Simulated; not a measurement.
# Mo2S4O: the cost of one run

Computed with an electronic-structure code (DFT PBE, scalar-relativistic, plane waves, PAW, unless a step's input says otherwise).

The COD entry's cell or inner coordinates are ideal or old and differ from later refinements, so a difference from it is no clean test against experiment.

27 further runs of the same task are left out: 27 set aside as unsound or not needed. Runs told in other sessions of the task aren't counted.

### Step 1. The starting structure

It takes space group P1 (No. 1, triclinic). The conventional cell has a = 3.193 Å, b = 6.979 Å, c = 21.764 Å, α = 90.00°, β = 90.00°, γ = 103.22°. S (site symmetry 1) is surrounded by 2 Mo at 2.43 Å. Mo (site symmetry 1) is surrounded by 5 S at 2.38 to 2.43 Å. S (site symmetry 1) has 3 Mo at 2.27 to 2.43 Å in its first shell of neighbours. S (site symmetry 1) is surrounded by 3 Mo at 2.38 to 2.40 Å. Around Mo (site symmetry 1) lie 5 S at 2.27 to 2.40 Å. Around S (site symmetry 1) lie 1 O at 1.92 Å and 2 Mo at 2.36 Å. O (site symmetry 1) has 1 S at 1.92 Å in its first shell of neighbours.

Coordinates:

```
S Mo O
1.0
     3.19258    0.00000    0.00000
    -1.59629    6.79353    0.00000
     0.00000    0.00000   21.76427
S Mo O
4 2 1
Direct
  0.90289 0.80578 0.18379
  0.15232 0.30464 0.24795
  0.42663 0.85289 0.30499
  0.60660 0.21304 0.40269
  0.52761 0.05521 0.21587
  0.05148 0.10252 0.33078
  0.85660 0.46304 0.43899
```

This is the geometry of the first run shown, built on a cell relaxed beforehand with the same method.

### Step 2. What is varied

Atoms count from 1 in the order of the input.

O is moved along a line over the surface and along the normal, above a rigid substrate.

The axes are (1) position of O7 along the diagonal of the surface cell, from above S6: 8 values from 0.00 to 6.11 Å, periodic; (2) height of O7 above the plane of S6: 8 values from −0.30 to 3.47 Å.

Nothing else is relaxed. Points are written as (first, second).

### Step 3. Point (1.74 Å, 0.79 Å)

A dipole layer in the vacuum cancels the field that periodic copies would set up if the slab's two faces differ.

input.yaml reads:

```yaml
crystal:
  lattice:
    - [3.1925845544, 0.0, 0.0]
    - [-1.5962922772, 6.7935280079, 0.0]
    - [0.0, 0.0, 21.7642745314]
  atoms:
    - { symbol: S, position: [0.902891696, 0.805783392, 0.1837874262] }
    - { symbol: Mo, position: [0.5276060385, 0.055212077, 0.2158673382] }
    - { symbol: S, position: [0.1523203809, 0.3046407619, 0.2479472502] }
    - { symbol: S, position: [0.4266283358, 0.8528921034, 0.3049888882] }
    - { symbol: Mo, position: [0.0514810311, 0.1025175806, 0.3307824578] }
    - { symbol: S, position: [0.6065987334, 0.2130360192, 0.4026908647] }
    - { symbol: O, position: [0.8565987334, 0.4630360192, 0.4389888814], spin: 2.0 }
basis:
  ecutwfc: 420
kpoints:
  mp_grid: { grid: [9, 4, 1] }
hamiltonian:
  xc: pbe
  pseudopotentials: { kind: paw, paw: { folder: soft_1 } }
scf:
  occupations: { method: gaussian, width: 0.1 }
output:
  forces: true
  eigenvalues: true
  populations: true
magnetization:
  spin_polarized: true
efield:
  axis: 3
  dipole_correction: true
  ramp_width: 0.04
```

On the command line:

```console
> dft run input.yaml --threads 1 --pin off --max-ram 3072MiB --backend cpu --events-out ev --progress --plain --runs-dir out
```

Q: Estimate wall time and peak memory on 1 thread of Intel Xeon 6975P-C (Granite Rapids), shared host.

About 58 s, with a peak of 0.9 GiB.
